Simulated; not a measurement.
# LaFePO (P4/nmm): further runs on one cell, part 2 of 2

Aim: for LaFePO (P4/nmm) in the cell below, make these runs: field gradients and densities at the nuclei; the cell as listed in the source, atoms relaxed.

DFT PBE, scalar-relativistic, plane waves, PAW. Earlier steps stand in the parts before.

### 3 The cell as listed in the source

Contents of input.yaml:

```yaml
crystal:
  lattice:
    - [3.964, 0.0, 0.0]
    - [0.0, 3.964, 0.0]
    - [0.0, 0.0, 17.024]
  atoms:
    - { symbol: La, position: [0.5, 0.0, 0.0757072507] }
    - { symbol: La, position: [0.0, 0.5, 0.4242927493] }
    - { symbol: Fe, position: [0.0, 0.0, 0.25], spin: 0.13 }
    - { symbol: Fe, position: [0.5, 0.5, 0.25], spin: 0.13 }
    - { symbol: P, position: [0.5, 0.0, 0.3116689072] }
    - { symbol: P, position: [0.0, 0.5, 0.1883310928] }
    - { symbol: O, position: [0.0, 0.0, 0.0] }
    - { symbol: O, position: [0.5, 0.5, 0.0] }
    - { symbol: La, position: [0.5, 0.0, 0.5757072507] }
    - { symbol: La, position: [0.0, 0.5, 0.9242927493] }
    - { symbol: Fe, position: [0.0, 0.0, 0.75], spin: -0.13 }
    - { symbol: Fe, position: [0.5, 0.5, 0.75], spin: -0.13 }
    - { symbol: P, position: [0.5, 0.0, 0.8116689072] }
    - { symbol: P, position: [0.0, 0.5, 0.6883310928] }
    - { symbol: O, position: [0.0, 0.0, 0.5] }
    - { symbol: O, position: [0.5, 0.5, 0.5] }
basis:
  ecutwfc: 420
  ecutrho_ratio: 4
kpoints:
  mp_grid: { grid: [8, 8, 2] }
hamiltonian:
  xc: pbe
scf:
  occupations: { method: gaussian, width: 0.05 }
output:
  forces: true
  stress: true
  eigenvalues: true
  populations: true
  efg:
    contact_densities: true
    quadrupole_moments_barn: { Fe: 0.16, La: 0.206, O: -0.02558 }
magnetization:
  spin_polarized: true
relax:
  f_tol: 0.01
  max_steps: 40
```

On the command line:

```console
dft run input.yaml --threads 2 --pin off --max-ram 5120MiB --backend cpu --events-out ev --progress --plain --runs-dir out
```

Output:

```text
Warning: output.stress: scf.convergence.dr2_threshold = 1e-7 eV (the SCF's general default) is looser than the 1.6e-9 eV advised for a printed stress (1e-10 eV for each atom of the cell: 16). What an SCF threshold leaves in a stress goes as its square root, and in the free energy as the threshold itself, and one threshold admits the most on a small cell: of the crystals measured, under no hybrid functional and no lock of the moments, on runs that ended without the residual-converged pass, on stresses that held no estimate of that error, the worst erred by over 100 MPa in a component at 1e-7 eV an atom and by under 5 at 1e-10. Every solve of this run answers to scf.convergence.dr2_threshold, and the tensor of one is reported: a single SCF on the reported geometry and on this run's grids (its basis.xc_grid and basis.ecutrho_ratio typed), with scf.convergence.dr2_threshold at 1.6e-9 eV or tighter, prints it and tightens no other solve. Else set scf.convergence.dr2_threshold to 1.6e-9 eV or tighter. The threshold is an SCF's pass mark: one that does not reach it within its budget of iterations ends unconverged, or closes short of it on a stop that the run arms, and scf.convergence.dr2_threshold's page says what that costs each kind of run
Warning: RAYON_NUM_THREADS=2 ignored (pool sized by the plan → 2); use --threads N
La: projections on atomic orbitals take those of the free atom [Kr 4d10] 4f0 5s2 5p6 5d1 6s2, of charge +0.00 (hamiltonian.pseudopotentials.projection_atoms); the dataset's partial waves leave at most 1.9e-5 of an orbital's norm unspanned inside its sphere
La: output.efg is read without spin–orbit coupling, which moves field gradients at and beside such atoms by some per cent and up to a factor of two; PAW files take it under magnetization.noncollinear and magnetization.spin_orbit
Engine: dft, aarch64-unknown-linux-gnu
Pseudopotentials: kind: paw
Pseudopotential: La, paw, valence charge 11, recommended cutoff 420 eV (normal), La.paw
Pseudopotential: Fe, paw, valence charge 16, recommended cutoff 420 eV (normal), Fe.paw
Pseudopotential: P, paw, valence charge 5, recommended cutoff 420 eV (normal), P.paw
Pseudopotential: O, paw, valence charge 6, recommended cutoff 420 eV (normal), O.paw
Functional definition: PBE
  parameter kappa = 0.804
  parameter beta = 0.06672455060314922
  exchange = pbe_x(kappa = kappa, mu = beta*pi^2/3)
  correlation = pbe_c(beta = beta)
Crystal: 16 atoms, lattice volume = 267.503 Å³
Basis set: ecut = 420 eV, 5241 PW (Γ), exchange–correlation on 54×54×240 points (8 copies of the dense FFT grid, shifted against one another)
Bands: 93, of which v1, the nominal top of the filled ones, is band 76 counted from 1 (75 counted from 0)
Symmetry: 16 space group operations
Space group: P4/nmm (ITA 129), of the structure as read, at distance tolerance 6.4e-5 Å
Magnetic group: BNS 129.420 (UNI 1080), of the structure as read, at distance tolerance 6.4e-5 Å
k-points: 30 of 128
Non-local potential: La, projectors of the file, l = 0: 3, l = 1: 2, l = 2: 2, l = 3: 3
Non-local potential: Fe, projectors of the file, l = 0: 3, l = 1: 2, l = 2: 3, l = 3: 1
Non-local potential: P, projectors of the file, l = 0: 2, l = 1: 2, l = 2: 2
Non-local potential: O, projectors of the file, l = 0: 2, l = 1: 2, l = 2: 1
PAW form: soft (Blöchl's): semilocal exchange-correlation on the pseudo side does not see the compensation charge
PAW one-centre angular grid: La, 590 points (default); XC on 64 Gauss nodes
PAW one-centre angular grid: Fe, 590 points (default); XC on 64 Gauss nodes
PAW one-centre angular grid: P, 110 points (default); XC on 64 Gauss nodes
PAW one-centre angular grid: O, 110 points (default); XC on 64 Gauss nodes
Initial density: superposition of atomic densities (chi_scale 0.1, normalization cell, long waves kept (reshape's long-wave potential 0.67 eV rms))
Starting moments: Σ|m| = 0.52 μB on 4 of 16 sites
Starting magnetic order: antiferromagnet; a translation exchanges its spin sublattices: spin-degenerate at every k-point
Initial wavefunctions: pseudopotential atomic-orbital guess
Functional: x = pbe(κ = 0.804, μ = 0.2195149727645171), c = pbe(β = 0.06672455060314922)
SCF iter   1: F=—  HF=-48233.309934 eV  |F-HF|=—  |Δ(HF+E_count)|=         —  Δρ=3.75e-2 (↑3.75e-2 ↓3.75e-2)  dr2=2.13e1  dr2_m=1.24e-2  M=0.000 μB ∫|m|=0.556 μB  β_m=0.30  ethr=3.10e-3  ⟨swp⟩=8.6  Hψ=12701  notcnv=0  defer=22
Mixer restart at iter 1: flushing history
preconditioner: auto → Kerker (q_TF=auto, 2.483 Å⁻¹)  [metal: Δε(μ)=0.004 eV  Ē_g=8.811 eV  σ=0.050 eV  W_gap=0.04  n_scr=76 (ndim 8)  ℏωp=24.0 eV  f_vac=0.000  D(μ)=8.46/eV (n_scr^D=68)]
spin=Collinear: Kerker preconditioning applied to the charge; magnetization (m = ρ↑ − ρ↓) channel mixes plain (no charge-response kernel on spin).
SCF iter   2: F=—  HF=-48232.019122 eV  |F-HF|=—  |Δ(HF+E_count)|=    1.29e0  Δρ=1.73e-2 (↑1.73e-2 ↓1.73e-2)  dr2=1.01e1  dr2_m=5.26e-3  M=0.000 μB ∫|m|=0.536 μB  β_m=0.38  ethr=3.10e-3  ⟨swp⟩=3.1  Hψ=4973  notcnv=0  defer=273
SCF iter   3: F=—  HF=-48235.556909 eV  |F-HF|=—  |Δ(HF+E_count)|=    3.54e0  Δρ=1.16e-2 (↑1.16e-2 ↓1.16e-2)  dr2=7.79e0  dr2_m=1.83e-3  M=0.000 μB ∫|m|=0.536 μB  β_m=0.69  ethr=3.10e-3  ⟨swp⟩=2.9  Hψ=3722  notcnv=0  defer=273
SCF iter   4: F=—  HF=-48236.763534 eV  |F-HF|=—  |Δ(HF+E_count)|=    1.21e0  Δρ=7.40e-3 (↑7.40e-3 ↓7.40e-3)  dr2=3.79e0  dr2_m=1.13e-3  M=0.000 μB ∫|m|=0.505 μB  β_m=0.77  ethr=3.10e-3  ⟨swp⟩=3.2  Hψ=4737  notcnv=0  defer=279
SCF iter   5: F=—  HF=-48234.211149 eV  |F-HF|=—  |Δ(HF+E_count)|=    2.55e0  Δρ=2.52e-2 (↑2.52e-2 ↓2.52e-2)  dr2=5.75e0  dr2_m=1.17e-3  M=0.000 μB ∫|m|=0.447 μB  β_m=0.58  ethr=2.49e-3  ⟨swp⟩=4.2  Hψ=4984  notcnv=0  defer=286
SCF iter   6: F=—  HF=-48235.929150 eV  |F-HF|=—  |Δ(HF+E_count)|=    1.72e0  Δρ=8.85e-3 (↑8.85e-3 ↓8.85e-3)  dr2=9.98e-1  dr2_m=8.81e-5  M=0.000 μB ∫|m|=0.460 μB  β_m=0.79  ethr=2.49e-3  ⟨swp⟩=3.1  Hψ=4282  notcnv=0  defer=288
SCF iter   7: F=—  HF=-48236.228323 eV  |F-HF|=—  |Δ(HF+E_count)|=         —  Δρ=2.98e-3 (↑2.98e-3 ↓2.98e-3)  dr2=1.77e-1  dr2_m=1.65e-3  M=0.000 μB ∫|m|=0.536 μB  β_m=0.79  ethr=6.56e-4  ⟨swp⟩=3.3  Hψ=4604  notcnv=0  defer=287
SCF iter   8: F=—  HF=-48236.206065 eV  |F-HF|=—  |Δ(HF+E_count)|=   2.23e-2  Δρ=2.34e-3 (↑2.34e-3 ↓2.34e-3)  dr2=7.91e-2  dr2_m=1.47e-3  M=0.000 μB ∫|m|=0.588 μB  β_m=0.61  ethr=1.17e-4  ⟨swp⟩=2.6  Hψ=3437  notcnv=0  defer=287
SCF iter   9: F=—  HF=-48236.204329 eV  |F-HF|=—  |Δ(HF+E_count)|=   1.74e-3  Δρ=6.57e-4 (↑6.57e-4 ↓6.57e-4)  dr2=2.97e-3  dr2_m=7.04e-4  M=0.000 μB ∫|m|=0.665 μB  β_m=0.95  ethr=5.21e-5  ⟨swp⟩=2.8  Hψ=4105  notcnv=0  defer=287
SCF iter  10: F=—  HF=-48236.205629 eV  |F-HF|=—  |Δ(HF+E_count)|=   1.30e-3  Δρ=1.95e-4 (↑1.95e-4 ↓1.95e-4)  dr2=2.02e-4  dr2_m=4.64e-5  M=0.000 μB ∫|m|=0.748 μB  β_m=0.94  ethr=1.95e-6  ⟨swp⟩=2.5  Hψ=4731  notcnv=0  defer=287
SCF iter  11: F=—  HF=-48236.205621 eV  |F-HF|=—  |Δ(HF+E_count)|=   8.40e-6  Δρ=7.23e-5 (↑7.23e-5 ↓7.23e-5)  dr2=4.75e-5  dr2_m=2.04e-6  M=0.000 μB ∫|m|=0.757 μB  β_m=0.97  ethr=1.33e-7  ⟨swp⟩=2.2  Hψ=4718  notcnv=0  defer=287
SCF iter  12: F=—  HF=-48236.205627 eV  |F-HF|=—  |Δ(HF+E_count)|=   5.67e-6  Δρ=4.61e-5 (↑4.61e-5 ↓4.61e-5)  dr2=1.94e-5  dr2_m=7.33e-7  M=0.000 μB ∫|m|=0.757 μB  β_m=0.81  ethr=3.13e-8  ⟨swp⟩=2.0  Hψ=4569  notcnv=0  defer=287
SCF iter  13: F=—  HF=-48236.205621 eV  |F-HF|=—  |Δ(HF+E_count)|=   5.42e-6  Δρ=1.56e-5 (↑1.56e-5 ↓1.56e-5)  dr2=2.12e-6  dr2_m=2.37e-7  M=0.000 μB ∫|m|=0.758 μB  β_m=0.91  ethr=1.28e-8  ⟨swp⟩=2.0  Hψ=4084  notcnv=0  defer=287
SCF iter  14: F=—  HF=-48236.205621 eV  |F-HF|=—  |Δ(HF+E_count)|=   3.04e-7  Δρ=7.90e-6 (↑7.90e-6 ↓7.90e-6)  dr2=5.47e-7  dr2_m=1.55e-8  M=0.000 μB ∫|m|=0.758 μB  β_m=0.95  ethr=1.40e-9  ⟨swp⟩=2.0  Hψ=4006  notcnv=0  defer=287
SCF iter  15: F=-48236.205621 eV  HF=-48236.205621 eV  |F-HF|=2.28e-7  |Δ(HF+E_count)|=   1.43e-8  Δρ=4.17e-6 (↑4.17e-6 ↓4.17e-6)  dr2=2.29e-7  dr2_m=3.94e-10  M=0.000 μB ∫|m|=0.759 μB  ethr=3.60e-10  ⟨swp⟩=20.4  Hψ=19037  notcnv=0
SCF 1 converged in 15 iterations: F = -48236.205621 eV  dr2 = 2.29e-7
relax step   1: F+E_penalty+E_count = -48236.20562119 eV  Δ(F+E_penalty+E_count) = +0.000e0 eV  max|allowed force component| = 1.962e-1 eV/Å  Δτ_max = 0.0000 Å  (15 SCF iters, dr2 threshold 2.50e-6 eV, accepted)
[... 17 lines left out ...]
relax step   2: F+E_penalty+E_count = -48236.18934860 eV  Δ(F+E_penalty+E_count) = +1.627e-2 eV  max|allowed force component| = 4.842e-1 eV/Å  Δτ_max = 0.0316 Å  (9 SCF iters, dr2 threshold 2.40e-6 eV, rejected (line search))
[... 13 lines left out ...]
relax step   3: F+E_penalty+E_count = -48236.21129938 eV  Δ(F+E_penalty+E_count) = -5.678e-3 eV  max|allowed force component| = 3.297e-2 eV/Å  Δτ_max = 0.0094 Å  (10 SCF iters, accepted)
[... 12 lines left out ...]
relax step   4: F+E_penalty+E_count = -48236.21148939 eV  Δ(F+E_penalty+E_count) = -1.900e-4 eV  max|allowed force component| = 7.947e-4 eV/Å  Δτ_max = 0.0027 Å  (9 SCF iters, accepted)
SCF converged after 9 iterations
Magnetization: 0.0000 μB (76.0000 up, 76.0000 down)
Absolute magnetization: 0.7734 μB (∫|ρ↑−ρ↓|, with the PAW one-centre terms)
Spin contamination: 0.2796 ħ² per cell (⟨S²⟩ above its minimum at these occupations)
Per-site moments (μB) at R_I (Å): [(0.00019762725422179487, 0.973292265362357), (0.00019762725422179, 0.9732922653623568), (0.12793076187276042, 0.923381989735334), (0.12793076187276034, 0.923381989735334), (0.006318617314684042, 0.9233819897353343), (0.006318617314684062, 0.923381989735334), (-2.412602485758594e-17, 0.973292265362357), (-2.40207205263073e-17, 0.973292265362357), (-0.0001976272542217975, 0.973292265362357), (-0.0001976272542217779, 0.973292265362357), (-0.12793076187276048, 0.9233819897353337), (-0.12793076187276045, 0.9233819897353337), (-0.0063186173146840136, 0.9233819897353337), (-0.0063186173146840465, 0.9233819897353337), (3.8038240749675467e-17, 0.9732922653623568), (3.806208299006139e-17, 0.9732922653623568)]
Free energy (F): -48236.211489 eV
Harris-Foulkes:  -48236.211489 eV  (|F-HF|=8.70e-9)
Internal energy: -48236.204908 eV  (E = F + TS)
E sigma→0 (E₀):  -48236.208199 eV
Entropy (-TS):   -0.006582 eV (-0.411 meV/atom)
Fermi energy:    12.097445 eV
--- Per-component energies (eV) ---
  E_band       = -1178.270275
  E_kinetic    = 3186.276809
  E_local      = -17002.857157  (includes V_loc(G=0)·N_el)
  E_nonlocal   = 1573.430936
  E_hartree    = 7259.654365
  E_xc         = -1581.633946
  E_vxc        = -1832.636659  (∫ρ·V_xc dr)
  E_paw        = -30039.663697  (= ΣΔE_a)
  E_vpaw       = -1621.822222  (= ΣTr[D̂ρ^β])
  E_aug_tail   = 0.013130  (compensation charges beyond the density's cutoff)
  E_ewald      = -11631.425348
  E_smearing   = -0.006582  (= −TS)
  E_closure    = 0.000000  (closes the sum)
  Σ components = -48236.211489   (vs F -48236.211489, Δ=0.00e0)
--- Forces (eV/Å), atoms counted from 1 ---
  atom   1  La     0.00000000     0.00000000    -0.00004867
  atom   2  La     0.00000000     0.00000000     0.00004867
  atom   3  Fe     0.00000000     0.00000000     0.00000000
  atom   4  Fe     0.00000000     0.00000000    -0.00000000
  atom   5  P      0.00000000     0.00000000     0.00079470
  atom   6  P      0.00000000     0.00000000    -0.00079470
  atom   7  O      0.00000000     0.00000000    -0.00000000
  atom   8  O      0.00000000     0.00000000    -0.00000000
  atom   9  La     0.00000000     0.00000000    -0.00004867
  atom  10  La     0.00000000     0.00000000     0.00004867
  atom  11  Fe    -0.00000000     0.00000000    -0.00000000
  atom  12  Fe    -0.00000000     0.00000000     0.00000000
  atom  13  P      0.00000000     0.00000000     0.00079470
  atom  14  P      0.00000000     0.00000000    -0.00079470
  atom  15  O      0.00000000     0.00000000     0.00000000
  atom  16  O      0.00000000     0.00000000     0.00000000
  max |Σ_I F_I| component: 5.55e-17 eV/Å
--- Stress (GPa, compression-positive) ---
       -2.279779       0.000000       0.000000
        0.000000      -2.279779       0.000000
        0.000000       0.000000      -1.076508
  P = ⅓ Tr σ = -1.8787 GPa (-18.787 kbar)
--- PAW observables at the nuclei: V_zz in 10²¹ V/m², potentials from the cell's mean, atoms counted from 1 ---
  atom   1  La V_zz =    -0.365151   η = 0.0000   by run symmetry: allowed   C_q = -1.8188 MHz
            electrostatic potential = -9877.416300 V   contact ρ = 2247074.333549 e/Å³   contact ρ_s (e/Å³): all electrons -0.114617, valence -0.112004
  atom   2  La V_zz =    -0.365151   η = 0.0000   by run symmetry: allowed   C_q = -1.8188 MHz
            electrostatic potential = -9877.416300 V   contact ρ = 2247074.333549 e/Å³   contact ρ_s (e/Å³): all electrons -0.114617, valence -0.112004
  atom   3  Fe V_zz =    -1.702678   η = 0.0000   by run symmetry: allowed   C_q = -6.5873 MHz
            electrostatic potential = -3208.307630 V   contact ρ = 100571.741600 e/Å³   contact ρ_s (e/Å³): all electrons +0.372703, valence +0.667963
  atom   4  Fe V_zz =    -1.702678   η = 0.0000   by run symmetry: allowed   C_q = -6.5873 MHz
            electrostatic potential = -3208.307630 V   contact ρ = 100571.741600 e/Å³   contact ρ_s (e/Å³): all electrons +0.372703, valence +0.667963
  atom   5  P  V_zz =    -0.375431   η = 0.0000   by run symmetry: allowed
            electrostatic potential = -1499.450149 V   contact ρ = 16019.502113 e/Å³   contact ρ_s (e/Å³): all electrons +0.215293, valence +0.207174
  atom   6  P  V_zz =    -0.375431   η = 0.0000   by run symmetry: allowed
            electrostatic potential = -1499.450149 V   contact ρ = 16019.502113 e/Å³   contact ρ_s (e/Å³): all electrons +0.215293, valence +0.207174
  atom   7  O  V_zz =    +1.163651   η = 0.0000   by run symmetry: allowed   C_q = -0.7197 MHz
            electrostatic potential = -628.283534 V   contact ρ = 2157.987589 e/Å³   contact ρ_s (e/Å³): all electrons +0.000000, valence +0.000000
  atom   8  O  V_zz =    +1.163651   η = 0.0000   by run symmetry: allowed   C_q = -0.7197 MHz
            electrostatic potential = -628.283534 V   contact ρ = 2157.987589 e/Å³   contact ρ_s (e/Å³): all electrons +0.000000, valence +0.000000
  atom   9  La V_zz =    -0.365151   η = 0.0000   by run symmetry: allowed   C_q = -1.8188 MHz
            electrostatic potential = -9877.416300 V   contact ρ = 2247074.333534 e/Å³   contact ρ_s (e/Å³): all electrons +0.114630, valence +0.112004
  atom  10  La V_zz =    -0.365151   η = 0.0000   by run symmetry: allowed   C_q = -1.8188 MHz
            electrostatic potential = -9877.416300 V   contact ρ = 2247074.333534 e/Å³   contact ρ_s (e/Å³): all electrons +0.114630, valence +0.112004
  atom  11  Fe V_zz =    -1.702678   η = 0.0000   by run symmetry: allowed   C_q = -6.5873 MHz
            electrostatic potential = -3208.307630 V   contact ρ = 100571.741600 e/Å³   contact ρ_s (e/Å³): all electrons -0.372703, valence -0.667963
  atom  12  Fe V_zz =    -1.702678   η = 0.0000   by run symmetry: allowed   C_q = -6.5873 MHz
            electrostatic potential = -3208.307630 V   contact ρ = 100571.741600 e/Å³   contact ρ_s (e/Å³): all electrons -0.372703, valence -0.667963
  atom  13  P  V_zz =    -0.375431   η = 0.0000   by run symmetry: allowed
            electrostatic potential = -1499.450149 V   contact ρ = 16019.502113 e/Å³   contact ρ_s (e/Å³): all electrons -0.215293, valence -0.207174
  atom  14  P  V_zz =    -0.375431   η = 0.0000   by run symmetry: allowed
            electrostatic potential = -1499.450149 V   contact ρ = 16019.502113 e/Å³   contact ρ_s (e/Å³): all electrons -0.215293, valence -0.207174
  atom  15  O  V_zz =    +1.163651   η = 0.0000   by run symmetry: allowed   C_q = -0.7197 MHz
            electrostatic potential = -628.283534 V   contact ρ = 2157.987589 e/Å³   contact ρ_s (e/Å³): all electrons +0.000000, valence +0.000000
  atom  16  O  V_zz =    +1.163651   η = 0.0000   by run symmetry: allowed   C_q = -0.7197 MHz
            electrostatic potential = -628.283534 V   contact ρ = 2157.987589 e/Å³   contact ρ_s (e/Å³): all electrons +0.000000, valence +0.000000
--- Band table (eV; the first three rows and the last of 60) ---
  k-point 0 ↑: bands = ["-74.5592", "-74.5460", "-74.4131", "-74.3998", "-40.8011", "-40.8011", "-40.7278", "-40.7278", "-40.6944", "-40.6944", "-40.6206", "-40.6206", "-40.4409", "-40.4248", "-40.2252", "-40.2088", "-19.8707", "-19.8705", "-19.6537", "-19.6535", "-7.2546", "-7.2521", "-5.7735", "-5.7735", "-3.6914", "-3.6914", "-3.6913", "-3.6913", "-3.4037", "-3.3510", "-3.2394", "-3.2394", "-3.2393", "-3.2393", "-1.9900", "-1.8843", "0.1896", "0.2772", "1.8949", "1.9363", "6.8326", "7.0172", "7.4723", "7.4824", "7.6681", "7.6681", "7.6963", "7.6963", "7.7909", "7.8589", "8.2964", "8.4760", "8.4760", "8.6390", "8.7147", "8.7147", "8.7345", "8.7345", "8.9998", "8.9998", "9.4298", "9.4298", "9.4495", "9.4944", "9.4944", "9.5067", "11.2035", "11.4501", "11.5872", "11.6864", "12.0446", "12.1026", "12.1026", "12.1840", "12.1840", "12.3016", "12.4886", "12.5740", "13.2173", "13.6618", "13.7579", "14.1830", "14.2812", "14.5339", "14.6825", "14.6825", "14.9024", "14.9024", "14.9573", "14.9621", "15.0905", "15.0905", "15.2171"]
[... 3 lines left out ...]
--- Relaxed structure (4 steps of the walk, 3 accepted, 0 SCFs on fresh bases) ---
  F+E_penalty+E_count = -48236.21148939 eV   max|allowed force component| = 7.947e-4 eV/Å
  atoms:
    - { symbol: La, position: [0.5000000000000001, 3.178935277703058e-36, 0.07519942497836452] }
    - { symbol: La, position: [-2.0402121931527093e-35, 0.5000000000000001, 0.42480057502163554] }
    - { symbol: Fe, position: [1.9073611666218353e-35, -4.412551952632604e-36, 0.25] }
    - { symbol: Fe, position: [0.5000000000000001, 0.5000000000000001, 0.25] }
    - { symbol: P, position: [0.5000000000000001, 3.178935277703058e-36, 0.31111750783058817] }
    - { symbol: P, position: [6.927232097681291e-36, 0.5000000000000001, 0.18888249216941183] }
    - { symbol: O, position: [-1.7365527039392827e-35, 5.219147470855768e-37, 1.2737337552696246e-20] }
    - { symbol: O, position: [0.5000000000000001, 0.5000000000000001, 1.2737337552696246e-20] }
    - { symbol: La, position: [0.5000000000000001, 3.178935277703058e-36, 0.5751994249783645] }
    - { symbol: La, position: [-2.0402121931527093e-35, 0.5000000000000001, 0.9248005750216355] }
    - { symbol: Fe, position: [1.9073611666218353e-35, -4.412551952632604e-36, 0.75] }
    - { symbol: Fe, position: [0.5000000000000001, 0.5000000000000001, 0.75] }
    - { symbol: P, position: [0.5000000000000001, 3.178935277703058e-36, 0.8111175078305881] }
    - { symbol: P, position: [6.927232097681291e-36, 0.5000000000000001, 0.6888824921694119] }
    - { symbol: O, position: [-1.7365527039392827e-35, 5.219147470855768e-37, 0.5] }
    - { symbol: O, position: [0.5000000000000001, 0.5000000000000001, 0.5] }
--- Löwdin populations: 16 sites ---
  site symbol       q [e]    m [muB]
     0     La     10.3296     0.0038
     1     La     10.3296     0.0038
     2     Fe     15.7268     0.1391
     3     Fe     15.7268     0.1391
     4      P      5.1904     0.0196
     5      P      5.1904     0.0196
     6      O      6.4737     0.0000
     7      O      6.4737     0.0000
     8     La     10.3296    -0.0038
     9     La     10.3296    -0.0038
    10     Fe     15.7268    -0.1391
    11     Fe     15.7268    -0.1391
    12      P      5.1904    -0.0196
    13      P      5.1904    -0.0196
    14      O      6.4737     0.0000
    15      O      6.4737     0.0000
  spilling = 0.007355 (of n_electrons = 152.000000)
```

It took 4.7 min on 2 threads of Arm Neoverse V2, shared host; peak memory 1.4 GiB.

Relaxation path:

```
step  energy from step 1 (meV/atom)  largest force component (eV/Å)
   1                            0.0                           0.196
   2                            1.0                           0.484
   3                           -0.4                           0.033
   4                           -0.4                           0.001
```

Step 1 is the start. Step 2 was tried and not accepted.

This gives: volume 16.719 Å³/atom, pressure -1.88 GPa, a metal on this mesh, moments in the atoms' spheres Fe 0.13, -0.13 μB.

```
site  Vzz (10²¹ V/m²)     η  isotope  CQ (MHz)
 La1           -0.365  0.00    139La     -1.82
 La2           -0.365  0.00    139La     -1.82
 Fe3           -1.703  0.00     57Fe     -6.59
 Fe4           -1.703  0.00     57Fe     -6.59
  P5           -0.375  0.00        -         -
  P6           -0.375  0.00        -         -
  O7            1.164  0.00      17O     -0.72
  O8            1.164  0.00      17O     -0.72
 La9           -0.365  0.00    139La     -1.82
La10           -0.365  0.00    139La     -1.82
Fe11           -1.703  0.00     57Fe     -6.59
Fe12           -1.703  0.00     57Fe     -6.59
 P13           -0.375  0.00        -         -
 P14           -0.375  0.00        -         -
 O15            1.164  0.00      17O     -0.72
 O16            1.164  0.00      17O     -0.72
```

### 4 Results

What follows sums up all 2 parts.

| quantity | value |
| --- | --- |
| largest field gradient | -1.29 × 10²¹ V/m² at Fe3 |
| largest field gradient (listed cell) | -1.70 × 10²¹ V/m² at Fe3 |
| pressure at the listed cell | -1.9 GPa |

At the listed cell this level shows -1.9 GPa: it wants a smaller volume, 16.44 against 16.72 Å³/atom.
